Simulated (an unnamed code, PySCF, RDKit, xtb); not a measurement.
# Isomers of C3H10FNSi, a sample narrowed down, part 2 of 2

A sample of isomers of C3H10FNSi is drawn. Aim: find which of them has the lowest free energy at 298.15 K, then its properties. The sample is small against all isomers, and the most stable one of this formula need not be in it.

xtb, the unnamed code and PySCF; isolated molecules. Earlier steps stand in the parts before.

**11. c534b at CCSD(T)/def2-SVP**

Contents of input.yaml:

```yaml
crystal:
  periodic: [false, false, false]
  atoms:
    - {symbol: C, position_ang: [0.397871, 0.965827, -1.229225]}
    - {symbol: C, position_ang: [-0.416474, -0.315350, -1.343441]}
    - {symbol: C, position_ang: [0.375277, -1.439237, -2.005955]}
    - {symbol: F, position_ang: [-2.560491, -2.975025, -0.265497]}
    - {symbol: N, position_ang: [-0.934247, -0.706210, -0.039676]}
    - {symbol: Si, position_ang: [-2.459954, -1.422609, 0.235959]}
    - {symbol: H, position_ang: [1.284631, 0.803886, -0.593037]}
    - {symbol: H, position_ang: [-0.202090, 1.768453, -0.776703]}
    - {symbol: H, position_ang: [0.753666, 1.303841, -2.214180]}
    - {symbol: H, position_ang: [-1.297151, -0.101362, -1.976784]}
    - {symbol: H, position_ang: [0.716575, -1.153477, -3.013108]}
    - {symbol: H, position_ang: [-0.239057, -2.347982, -2.088675]}
    - {symbol: H, position_ang: [1.266674, -1.688419, -1.406302]}
    - {symbol: H, position_ang: [-0.207793, -0.836860, 0.658694]}
    - {symbol: H, position_ang: [-3.487224, -0.688438, -0.548883]}
    - {symbol: H, position_ang: [-2.704675, -1.433225, 1.701754]}
basis:
  gaussian:
    orbitals: def2-SVP
correlation:
  method: ccsd_t
  frozen_orbitals: {Si: 5, H: 0, C: 1, "N": 1, F: 1}
```

The run is started by

```console
dft run input.yaml --threads 4 --pin off --max-ram 7830MiB --events-out events.jsonl --progress --plain --runs-dir runs
```

Standard output (excerpt; [...] marks lines left out):

```text
Warning: RAYON_NUM_THREADS=4 ignored (pool sized by the plan → 4); use --threads N
Functional definition: HF
  name "HF"
[...]
1395 factors; integrals over basis functions are off by at most 1.2e-3 eV
[...]
mean field -15293.87515858 eV, -562.0395455168 hartree, gradient 1.3e-6 eV, S^2 0.000000; 0 other end points of the search recorded, 0 dependent functions left out
10 core orbitals not correlated: weight in the atoms' cores, before any rotation towards them, 1.000 or more for the frozen orbitals, at most 0.000 for the correlated occupied ones
reference -15293.87515858 eV, -562.0395455168 hartree; 19, 19 occupied and 109, 109 virtual orbitals, 1395 factors
second order -24.17462466 eV of doubles, -0.00000000 eV of singles
cycle   1  -25.23583701 eV  change    -1.1e0 eV  update   1.0e-1
[...]
cycle   9  -25.98647247 eV  change   -5.2e-6 eV  update   1.6e-5
perturbative correction -0.66588480 eV, -0.0244708150 hartree
Total energy: -15320.52751584 eV, -563.0190015807 hartree
```

Run time: 19 s. Hardware: 4 threads of Arm Neoverse V2, shared host; peak memory 1.1 GiB.

**12. The ranking**

Energies in kcal/mol from c768b; G adds the thermal terms to the CCSD(T)/def2-SVP + MP2/def2-TZVPP - MP2/def2-SVP energy. The columns left of the relaxed level are at the tight-binding geometries.

| label | SMILES | spin | GFN2-xTB | HF/STO-3G | r2SCAN-D4/def2-SVP | PBE0-D3(BJ)/def2-SVP | HF/def2-SVP | MP2/def2-SVP | CCSD(T)/def2-SVP + MP2/def2-TZVPP - MP2/def2-SVP | G | share at equilibrium | T1 |
| --- | --- | --- | --- | --- | --- | --- | --- | --- | --- | --- | --- | --- |
| c768b | CC(C)[Si@H](N)F | singlet | 0.0 | 0.0 | 0.0 | 0.0 | 0.0 | 0.0 | 0.0 | 0.0 | 100.0 % | 0.010 |
| c534b | CC(C)N[SiH2]F | singlet | -13.7 | 8.7 | 13.5 | 11.0 | 8.7 | 9.6 | 12.2 | 11.6 | < 0.1 % | 0.010 |
| c114b | CCN(C)[SiH2]F | singlet | -10.8 | 11.9 | 20.9 | 19.6 | 17.6 | 19.4 | 21.9 | 21.4 | < 0.1 % | 0.010 |

Lowest found: c768b, `CC(C)[Si@H](N)F`, a singlet. Bond lengths: C1–C2 1.530 Å, C2–C3 1.528 Å, C2–Si6 1.875 Å, F4–Si6 1.640 Å, N5–Si6 1.714 Å, C1–H7 1.103 Å, C1–H8 1.101 Å, C1–H9 1.103 Å, C2–H10 1.106 Å, C3–H11 1.102 Å, C3–H12 1.102 Å, C3–H13 1.103 Å, Si6–H14 1.489 Å, N5–H15 1.013 Å, N5–H16 1.014 Å. Some angles: C1–C2–C3 112.2°, C1–C2–Si6 111.2°, C3–C2–Si6 111.4°, C2–Si6–F4 106.2°, C2–Si6–N5 110.3°, F4–Si6–N5 112.8°, C1–C2–H10 107.9°, C3–C2–H10 108.7°, Si6–C2–H10 105.0°, C2–C1–H7 111.4°.

```xyz
16

C    -0.0241   -0.1088    0.5372
C     0.0650   -1.0249   -0.6844
C     0.8525   -0.3878   -1.8278
F    -2.2848   -2.4097    0.0040
N    -2.5803   -0.2103   -1.6936
Si   -1.6377   -1.5710   -1.2476
H    -0.5176    0.8465    0.2896
H    -0.5882   -0.5766    1.3587
H     0.9794    0.1425    0.9189
H     0.5767   -1.9558   -0.3757
H     0.3482    0.5197   -2.1971
H     0.9628   -1.0716   -2.6844
H     1.8656   -0.0990   -1.5017
H    -1.6236   -2.5095   -2.4029
H    -3.4297   -0.3231   -2.2346
H    -2.6407    0.6003   -1.0879
```

**13. Density, orbitals and dipole (PBE0/def2-SVPD)**

Contents of input.yaml:

```yaml
crystal:
  periodic: [false, false, false]
  atoms:
    - {symbol: C, position_ang: [-0.024116, -0.108780, 0.537217]}
    - {symbol: C, position_ang: [0.064984, -1.024884, -0.684417]}
    - {symbol: C, position_ang: [0.852529, -0.387813, -1.827831]}
    - {symbol: F, position_ang: [-2.284841, -2.409666, 0.003982]}
    - {symbol: N, position_ang: [-2.580315, -0.210307, -1.693582]}
    - {symbol: Si, position_ang: [-1.637690, -1.570961, -1.247571]}
    - {symbol: H, position_ang: [-0.517589, 0.846482, 0.289576]}
    - {symbol: H, position_ang: [-0.588151, -0.576608, 1.358656]}
    - {symbol: H, position_ang: [0.979398, 0.142548, 0.918886]}
    - {symbol: H, position_ang: [0.576708, -1.955841, -0.375706]}
    - {symbol: H, position_ang: [0.348231, 0.519695, -2.197070]}
    - {symbol: H, position_ang: [0.962841, -1.071602, -2.684449]}
    - {symbol: H, position_ang: [1.865590, -0.098991, -1.501723]}
    - {symbol: H, position_ang: [-1.623577, -2.509478, -2.402931]}
    - {symbol: H, position_ang: [-3.429676, -0.323093, -2.234563]}
    - {symbol: H, position_ang: [-2.640740, 0.600265, -1.087851]}
basis:
  gaussian:
    orbitals: def2-SVPD
hamiltonian:
  xc: {name: PBE0}
output:
  forces: true
  orbitals: {seedname: orbitals}
```

The run is started by

```console
dft run input.yaml --threads 4 --pin off --max-ram 7830MiB --events-out events.jsonl --progress --plain --runs-dir runs
```

Standard output (excerpt; [...] marks lines left out):

```text
Warning: RAYON_NUM_THREADS=4 ignored (pool sized by the plan → 4); use --threads N
[... 2 set-up lines as earlier in the session ...]
[...]
1752 factors; their error is unknown
[...]
mean field -15342.54225199 eV, -563.8280282121 hartree, gradient 2.1e-5 eV, S^2 0.000000; 0 other end points of the search recorded, 0 dependent functions left out
[...]
reference -15342.54229138 eV, -563.8280296596 hartree; 29, 29 occupied and 178, 178 virtual orbitals, 1752 factors
[...]
Atom 11 at     0.962841    -1.071602    -2.684449 Å, force     0.001755     0.032562     0.040629 eV/Å
Atom 12 at     1.865590    -0.098991    -1.501723 Å, force    -0.055472    -0.019005    -0.003449 eV/Å
Atom 13 at    -1.623577    -2.509478    -2.402931 Å, force    -0.032802    -0.005819     0.010579 eV/Å
Atom 14 at    -3.429676    -0.323093    -2.234563 Å, force     0.096515     0.036698     0.045998 eV/Å
Atom 15 at    -2.640740     0.600265    -1.087851 Å, force    -0.001878    -0.053087    -0.080702 eV/Å
Dipole moment:     0.054902     0.335256    -0.145666 e Å
```

Run time: 4.5 s. Hardware: 4 threads of Arm Neoverse V2, shared host; peak memory 0.65 GiB.

**14. Electronic excitations (TD-PBE0/def2-SVPD)**

An in-house driver calls PySCF's response routines at TD-PBE0/def2-SVPD; it has no typed input.

Standard output:

```text
coarse grid: 13232 points
cycle   1  E = -563.6729664282  dE =  2.677e-01  |g| = 6.481e-01  |ddm| = 5.108e+00
cycle   2  E = -563.6037243258  dE =  6.924e-02  |g| = 9.073e-01  |ddm| = 1.829e+00
cycle   3  E = -563.7598224024  dE = -1.561e-01  |g| = 6.689e-02  |ddm| = 9.629e-01
cycle   4  E = -563.7604967968  dE = -6.744e-04  |g| = 3.296e-02  |ddm| = 1.124e-01
cycle   5  E = -563.7607267325  dE = -2.299e-04  |g| = 6.368e-03  |ddm| = 4.659e-02
cycle   6  E = -563.7607353864  dE = -8.654e-06  |g| = 2.158e-03  |ddm| = 1.121e-02
final grid: 121872 points
cycle   7  E = -563.8280834293  dE = -2.280e-05  |g| = 8.909e-03  |ddm| = 8.976e-02
cycle   8  E = -563.8280665287  dE =  1.690e-05  |g| = 1.250e-02  |ddm| = 2.602e-02
cycle   9  E = -563.8281018103  dE = -3.528e-05  |g| = 8.308e-04  |ddm| = 1.516e-02
cycle  10  E = -563.8281019440  dE = -1.337e-07  |g| = 1.950e-04  |ddm| = 1.108e-03
cycle  11  E = -563.8281019507  dE = -6.716e-09  |g| = 5.259e-05  |ddm| = 3.421e-04
cycle  12  E = -563.8281019513  dE = -5.512e-10  |g| = 1.824e-05  |ddm| = 1.042e-04
converged SCF energy = -563.8281019513

Static polarisability (au): isotropic 70.534, principal 66.318 69.601 75.683

Singlet excitations
state   eV       nm        f      main configurations
  1   6.9573    178.2   0.04142   H->L 0.89
  2   7.4631    166.1   0.01568   H-1->L 0.92
  3   7.9355    156.2   0.00509   H->L+1 0.61, H-1->L+1 0.30
  4   8.0424    154.2   0.00351   H->L+2 0.64, H-1->L+2 0.23
  5   8.1053    153.0   0.00156   H-1->L+1 0.60, H->L+1 0.29
  6   8.1549    152.0   0.01665   H-1->L+2 0.45, H->L+3 0.35
  7   8.2889    149.6   0.04230   H->L+3 0.42, H-1->L+2 0.24, H->L+2 0.22
  8   8.6208    143.8   0.01476   H-1->L+3 0.87

Triplet excitations (Tamm-Dancoff, eV): 6.5543 7.2722 7.4927
```

The roots found:

| excited state | energy (eV) | strength |
| --- | --- | --- |
| 1 | 6.957 | 0.0414 |
| 2 | 7.463 | 0.0157 |
| 3 | 7.936 | 0.0051 |
| 4 | 8.042 | 0.0035 |
| 5 | 8.105 | 0.0016 |
| 6 | 8.155 | 0.0167 |
| 7 | 8.289 | 0.0423 |
| 8 | 8.621 | 0.0148 |

**15. NMR shieldings (GIAO PBE0/pcSseg-1)**

An in-house driver calls PySCF's response routines at GIAO PBE0/pcSseg-1; it has no typed input.

Standard output:

```text
coarse grid: 13232 points
cycle   1  E = -563.9305912982  dE =  3.167e-01  |g| = 6.938e-01  |ddm| = 3.361e+00
cycle   2  E = -563.8644770979  dE =  6.611e-02  |g| = 9.561e-01  |ddm| = 1.200e+00
cycle   3  E = -564.0236067159  dE = -1.591e-01  |g| = 6.556e-02  |ddm| = 7.121e-01
cycle   4  E = -564.0242074474  dE = -6.007e-04  |g| = 3.361e-02  |ddm| = 6.880e-02
cycle   5  E = -564.0244265447  dE = -2.191e-04  |g| = 5.976e-03  |ddm| = 2.873e-02
cycle   6  E = -564.0244336458  dE = -7.101e-06  |g| = 2.079e-03  |ddm| = 6.153e-03
final grid: 121872 points
cycle   7  E = -564.0613228452  dE = -2.398e-05  |g| = 9.009e-03  |ddm| = 1.949e-02
cycle   8  E = -564.0613081913  dE =  1.465e-05  |g| = 1.229e-02  |ddm| = 1.482e-02
cycle   9  E = -564.0613409594  dE = -3.277e-05  |g| = 8.021e-04  |ddm| = 8.528e-03
cycle  10  E = -564.0613410657  dE = -1.064e-07  |g| = 2.428e-04  |ddm| = 6.914e-04
cycle  11  E = -564.0613410750  dE = -9.312e-09  |g| = 4.707e-05  |ddm| = 1.889e-04
cycle  12  E = -564.0613410754  dE = -3.575e-10  |g| = 1.825e-05  |ddm| = 4.759e-05
converged SCF energy = -564.0613410754

GIAO shielding tensors (ppm)
atom      isotropic    diamagn.    paramagn.     s11        s22        s33       span
  0 C      168.458     250.870     -82.412    157.168    161.186    187.021     29.853
  1 C      169.498     252.208     -82.711    165.105    166.466    176.921     11.816
  2 C      167.010     247.560     -80.550    157.362    158.253    185.416     28.054
  3 F      325.536     470.484    -144.948    260.612    329.671    386.325    125.713
  4 N      237.025     318.829     -81.804    216.571    233.119    261.385     44.813
  5 Si     356.584     878.237    -521.653    324.127    349.266    396.359     72.233
  6 H       30.688      34.067      -3.378     26.435     29.800     35.829      9.394
  7 H       29.847      32.333      -2.486     24.739     28.374     36.428     11.689
  8 H       30.135      32.120      -1.985     25.619     27.577     37.208     11.590
  9 H       30.534      32.024      -1.490     26.617     28.318     36.666     10.048
 10 H       30.438      30.897      -0.459     26.113     29.637     35.564      9.450
 11 H       30.153      29.092       1.061     25.538     27.705     37.215     11.678
 12 H       30.290      30.223       0.066     26.000     27.689     37.180     11.180
 13 H       26.631      27.719      -1.088     23.519     24.176     32.199      8.680
 14 H       30.157      26.852       3.305     23.587     25.114     41.770     18.183
 15 H       30.281      33.383      -3.103     23.143     27.871     39.827     16.684
```

Isotropic shieldings, averaged over atoms that the bond graph makes equivalent (absolute, not shifts):

| atoms | shielding (ppm) |
| --- | --- |
| C1, C3 | 167.7 |
| C2 | 169.5 |
| F4 | 325.5 |
| N5 | 237.0 |
| Si6 | 356.6 |
| H7, H8, H9, H11, H12, H13 | 30.26 |
| H10 | 30.53 |
| H14 | 26.63 |
| H15, H16 | 30.22 |

**16. The cation at the same geometry (PBE0/def2-SVPD)**

Contents of input.yaml:

```yaml
crystal:
  periodic: [false, false, false]
  atoms:
    - symbol: C
      position_ang: [-0.024116, -0.108780, 0.537217]
    - symbol: C
      position_ang: [0.064984, -1.024884, -0.684417]
    - symbol: C
      position_ang: [0.852529, -0.387813, -1.827831]
    - symbol: F
      position_ang: [-2.284841, -2.409666, 0.003982]
    - symbol: N
      position_ang: [-2.580315, -0.210307, -1.693582]
    - symbol: Si
      position_ang: [-1.637690, -1.570961, -1.247571]
    - symbol: H
      position_ang: [-0.517589, 0.846482, 0.289576]
    - symbol: H
      position_ang: [-0.588151, -0.576608, 1.358656]
    - symbol: H
      position_ang: [0.979398, 0.142548, 0.918886]
    - symbol: H
      position_ang: [0.576708, -1.955841, -0.375706]
    - symbol: H
      position_ang: [0.348231, 0.519695, -2.197070]
    - symbol: H
      position_ang: [0.962841, -1.071602, -2.684449]
    - symbol: H
      position_ang: [1.865590, -0.098991, -1.501723]
    - symbol: H
      position_ang: [-1.623577, -2.509478, -2.402931]
    - symbol: H
      position_ang: [-3.429676, -0.323093, -2.234563]
    - symbol: H
      position_ang: [-2.640740, 0.600265, -1.087851]
basis:
  gaussian: {orbitals: def2-SVPD}
total_charge: 1
magnetization: {spin_polarized: true, initial_magnetization: 1}
hamiltonian: {xc: {name: PBE0}}
```

The run is started by

```console
dft run input.yaml --threads 4 --pin off --max-ram 7830MiB --events-out events.jsonl --progress --plain --runs-dir runs
```

Standard output (excerpt; [...] marks lines left out):

```text
Warning: RAYON_NUM_THREADS=4 ignored (pool sized by the plan → 4); use --threads N
[... 2 set-up lines as earlier in the session ...]
[...]
1752 factors; their error is unknown
[...]
mean field -15332.60999635 eV, -563.4630245496 hartree, gradient 5.0e-5 eV, S^2 0.756952; 4 other end points of the search recorded, 0 dependent functions left out
reference -15332.61003394 eV, -563.4630259308 hartree; 29, 28 occupied and 178, 179 virtual orbitals, 1752 factors
Total energy: -15332.61003394 eV, -563.4630259308 hartree
```

Run time: 11 s. Hardware: 4 threads of Arm Neoverse V2, shared host; peak memory 0.82 GiB.

Difference from the parent: 9.93 eV.

**17. The anion at the same geometry (PBE0/def2-SVPD)**

Contents of input.yaml:

```yaml
crystal:
  periodic: [false, false, false]
  atoms:
    - {symbol: C, position_ang: [-0.024116, -0.108780, 0.537217]}
    - {symbol: C, position_ang: [0.064984, -1.024884, -0.684417]}
    - {symbol: C, position_ang: [0.852529, -0.387813, -1.827831]}
    - {symbol: F, position_ang: [-2.284841, -2.409666, 0.003982]}
    - {symbol: "N", position_ang: [-2.580315, -0.210307, -1.693582]}
    - {symbol: Si, position_ang: [-1.637690, -1.570961, -1.247571]}
    - {symbol: H, position_ang: [-0.517589, 0.846482, 0.289576]}
    - {symbol: H, position_ang: [-0.588151, -0.576608, 1.358656]}
    - {symbol: H, position_ang: [0.979398, 0.142548, 0.918886]}
    - {symbol: H, position_ang: [0.576708, -1.955841, -0.375706]}
    - {symbol: H, position_ang: [0.348231, 0.519695, -2.197070]}
    - {symbol: H, position_ang: [0.962841, -1.071602, -2.684449]}
    - {symbol: H, position_ang: [1.865590, -0.098991, -1.501723]}
    - {symbol: H, position_ang: [-1.623577, -2.509478, -2.402931]}
    - {symbol: H, position_ang: [-3.429676, -0.323093, -2.234563]}
    - {symbol: H, position_ang: [-2.640740, 0.600265, -1.087851]}
basis:
  gaussian:
    orbitals: def2-SVPD
total_charge: -1
magnetization:
  spin_polarized: true
  initial_magnetization: 1
hamiltonian:
  xc: pbe0
scf:
  lower_state_search: off
```

The run is started by

```console
dft run input.yaml --threads 4 --pin off --max-ram 7830MiB --events-out events.jsonl --progress --plain --runs-dir runs
```

Standard output (excerpt; [...] marks lines left out):

```text
Warning: RAYON_NUM_THREADS=4 ignored (pool sized by the plan → 4); use --threads N
[... 2 set-up lines as earlier in the session ...]
[...]
1752 factors; their error is unknown
[...]
mean field -15341.00004048 eV, -563.7713529843 hartree, gradient 8.5e-6 eV, S^2 0.750446; 0 other end points of the search recorded, 0 dependent functions left out
reference -15341.00008669 eV, -563.7713546824 hartree; 30, 29 occupied and 177, 178 virtual orbitals, 1752 factors
Total energy: -15341.00008669 eV, -563.7713546824 hartree
Checks for a lower state left out: stability, starts, cluster_reference, orbital_swaps, neighbouring_geometries, increment
```

Wall time 5.4 s (4 threads of Arm Neoverse V2, shared host); peak memory 0.74 GiB.

Parent less the species with the added electron: -1.54 eV. The extra electron isn't bound at this geometry, so the number measures the basis, not the molecule.

**18. The triplet at the same geometry (PBE0/def2-SVPD)**

input.yaml: that of step 17 with these lines changed.

```diff
@@ -7,3 +7,3 @@
     - {symbol: F, position_ang: [-2.284841, -2.409666, 0.003982]}
-    - {symbol: "N", position_ang: [-2.580315, -0.210307, -1.693582]}
+    - {symbol: N, position_ang: [-2.580315, -0.210307, -1.693582]}
     - {symbol: Si, position_ang: [-1.637690, -1.570961, -1.247571]}
@@ -22,9 +22,6 @@
     orbitals: def2-SVPD
-total_charge: -1
 magnetization:
   spin_polarized: true
-  initial_magnetization: 1
+  initial_magnetization: 2
 hamiltonian:
   xc: pbe0
-scf:
-  lower_state_search: off
```

The run is started by

```console
dft run input.yaml --threads 4 --pin off --max-ram 7830MiB --events-out events.jsonl --progress --plain --runs-dir runs
```

Standard output (excerpt; [...] marks lines left out):

```text
Warning: RAYON_NUM_THREADS=4 ignored (pool sized by the plan → 4); use --threads N
[... 2 set-up lines as earlier in the session ...]
[...]
1752 factors; their error is unknown
[...]
mean field -15336.00472256 eV, -563.5877784368 hartree, gradient 2.8e-5 eV, S^2 2.003289; 4 other end points of the search recorded, 0 dependent functions left out
reference -15336.00477394 eV, -563.5877803250 hartree; 30, 28 occupied and 177, 179 virtual orbitals, 1752 factors
Total energy: -15336.00477394 eV, -563.5877803250 hartree
```

Run time: 9.6 s. Hardware: 4 threads of Arm Neoverse V2, shared host; peak memory 0.82 GiB.

It lies 6.54 eV above the singlet.

**19. Outcome**

The summary covers parts 1 to 2.

```
                                           quantity                                                                     value
                             lowest structure found                                                  CC(C)[Si@H](N)F, singlet
                                      next finalist                         CC(C)N[SiH2]F, singlet, 11.6 kcal/mol higher in G
          share at equilibrium, among the finalists                                                                   100.0 %
                                             funnel  27 starts, 27 minima at GFN2-xTB, 10 screening runs, 3 relaxed, 3 ranked
                     dipole moment (PBE0/def2-SVPD)                                                                    1.78 D
                       HOMO energy (PBE0/def2-SVPD)                                                                  -7.96 eV
                       LUMO energy (PBE0/def2-SVPD)                                                                   0.39 eV
                     HOMO–LUMO gap (PBE0/def2-SVPD)                                                                   8.35 eV
              lowest excitation (TD-PBE0/def2-SVPD)                                                       6.96 eV (f = 0.041)
       strongest of the states computed, same level                                                       8.29 eV (f = 0.042)
lowest triplet excitation, same level, Tamm-Dancoff                                                                   6.55 eV
                         vertical ionisation energy                                                                   9.93 eV
                         vertical electron affinity                        -1.54 eV (unbound: the value depends on the basis)
                      vertical triplet less singlet                                                                  +6.54 eV
```

In words: `CC(C)[Si@H](N)F` comes out lowest. The margin of 11.6 kcal/mol over the next finalist is beyond the usual error of the last level; it says nothing of structures that weren't ranked. HF/STO-3G, r2SCAN-D4/def2-SVP, PBE0-D3(BJ)/def2-SVP, HF/def2-SVP and MP2/def2-SVP already put its bonding pattern lowest among the structures in one piece; GFN2-xTB favours the singlet CC(C)N[SiH2]F. 7 minima inside the window were never screened. Lowest found is not proven lowest: the search is finite, and each finalist counts with one conformer. Only 7 drawn patterns were tried, so whole families of isomers are missing, and the result ranks this sample alone. The lowest isomer need not be the one that is made and kept in a bottle, which depends on barriers.
